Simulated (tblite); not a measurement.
# Two attempts at doublet CH6B2N2O+

Wanted: a single-point energy of doublet CH6B2N2O+, IPEA1-xTB (ddCPCM ε = 2.38).

Program for the calculation: tblite 0.8.0.

2 further runs of the same task are left out: 2 set aside as unsound or not needed.

### 1 The molecule

CH6B2N2O+: 12 atoms, total charge +1, spin state doublet. SMILES of the parent species: `BC1(N)NB1O`. Geometry: a rough force-field guess. This is one conformer, not always the lowest. That shape belongs to the parent species and isn't relaxed for this state.

Bond lengths: B1–C2 1.632 Å, C2–N3 1.429 Å, C2–N4 1.364 Å, C2–B5 1.548 Å, N4–B5 1.571 Å, B5–O6 1.473 Å, B1–H7 1.139 Å, B1–H8 1.186 Å, N3–H9 1.043 Å, N3–H10 1.077 Å, N4–H11 1.101 Å, O6–H12 1.002 Å. Some angles: B1–C2–N3 117.2°, B1–C2–N4 118.3°, B1–C2–B5 121.3°, N3–C2–N4 109.9°, N3–C2–B5 114.2°, N4–C2–B5 65.0°, C2–N4–B5 63.2°, C2–B5–N4 51.8°, C2–B5–O6 154.2°, N4–B5–O6 153.9°.

### 2 Try one

Contents of geom.xyz:

```xyz
12

B      0.395700    -1.309900    -0.988800
C      0.143000    -0.177900     0.158700
N      1.278700     0.253200     0.910500
N     -0.932200    -0.324500     0.984300
B     -0.958500     0.898100    -0.002500
O     -1.541300     2.123100    -0.575600
H      1.375700    -1.886700    -1.048100
H     -0.521400    -1.559500    -1.698100
H      2.018700     0.656500     0.296600
H      1.740400    -0.594000     1.388800
H     -1.717400    -0.986500     0.586400
H     -1.204200     2.853000     0.021800
```

Contents of script.py:

```python
# IPEA1-xTB single point with ASE
import json
import numpy as np
from ase.io import read
from tblite.ase import TBLite
from ase.units import kcal, mol as mol_
from ase.units import Debye

system = read("geom.xyz")
start = system.get_positions()

system.calc = TBLite(
    method="GFN3-xTB",
    charge=1,
    multiplicity=2,
    max_iterations=80,
    solvation=("ddX", 2.38, "cpcm"),
    verbosity=0,
)
print(f"Potential energy: {system.get_potential_energy() / (kcal / mol_):.6f} kcal/mol")
print(f"Dipole: {np.linalg.norm(system.get_dipole_moment()) / Debye:.4f} D")
for a, q in zip(system, system.get_charges()):
    print(f"{a.symbol}{a.index + 1} {q:+.4f}")
json.dump(dict(energy=system.get_potential_energy(), forces=system.get_forces().tolist(), dipole=system.get_dipole_moment().tolist(), charges=system.get_charges().tolist(),
               symbols=system.get_chemical_symbols(), start=start.tolist(), final=system.positions.tolist()), open("results.json", "w"))
```

Launch:

```sh
$ python script.py
```

The program printed:

```text
tblite.exceptions.TBLiteValueError: Method 'GFN3-xTB' is not available for this calculator
```

Wall time 0.77 s (1 thread of Arm Neoverse V1, shared host).

### 3 Diagnosis

The program refused the input.

The log says `tblite.exceptions.TBLiteValueError: Method 'GFN3-xTB' is not available for this calculator`. The cause is that the keyword for the method is given a word that it doesn't take.

### 4 Second attempt

Contents of molecule.xyz:

```xyz
12

B      0.395700    -1.309900    -0.988800
C      0.143000    -0.177900     0.158700
N      1.278700     0.253200     0.910500
N     -0.932200    -0.324500     0.984300
B     -0.958500     0.898100    -0.002500
O     -1.541300     2.123100    -0.575600
H      1.375700    -1.886700    -1.048100
H     -0.521400    -1.559500    -1.698100
H      2.018700     0.656500     0.296600
H      1.740400    -0.594000     1.388800
H     -1.717400    -0.986500     0.586400
H     -1.204200     2.853000     0.021800
```

Contents of calc.py:

```python
"""IPEA1-xTB single point with ASE"""
import json
import numpy as np
from ase.io import read
from tblite.ase import TBLite
from ase.units import Hartree
from ase.units import Debye

system = read("molecule.xyz")
start = system.get_positions()

system.calc = TBLite(
    method="IPEA1-xTB",
    charge=1,
    multiplicity=2,
    solvation=("ddX", 2.38, "cpcm"),
    verbosity=0,
)
print(f"E: {system.get_potential_energy() / Hartree:.6f} Eh")
print(f"Dipole: {np.linalg.norm(system.get_dipole_moment()) / Debye:.4f} D")
for a, q in zip(system, system.get_charges()):
    print(f"{a.symbol}{a.index + 1} {q:+.4f}")
json.dump(dict(energy=system.get_potential_energy(), forces=system.get_forces().tolist(), dipole=system.get_dipole_moment().tolist(), charges=system.get_charges().tolist(),
               symbols=system.get_chemical_symbols(), start=start.tolist(), final=system.positions.tolist()), open("results.json", "w"))
```

Launch:

```sh
$ python calc.py
```

The program printed:

```text
E: -20.762921 Eh
Dipole: 1.5622 D
B1 +0.0492
C2 +0.1355
N3 -0.2208
N4 -0.1792
B5 +0.2568
O6 -0.2069
H7 +0.0445
H8 +0.0319
H9 +0.2270
H10 +0.2487
H11 +0.2654
H12 +0.3480
```

Run time: 1 s. Hardware: 1 thread of Arm Neoverse V1, shared host.

### 5 Results

At IPEA1-xTB (ddCPCM ε = 2.38):

```
                quantity         value
            total energy  -20.76292 Eh
largest force on an atom    7.429 eV/Å
```

What this shows: Mulliken charges run from -0.22 on N3 to +0.35 on H12.
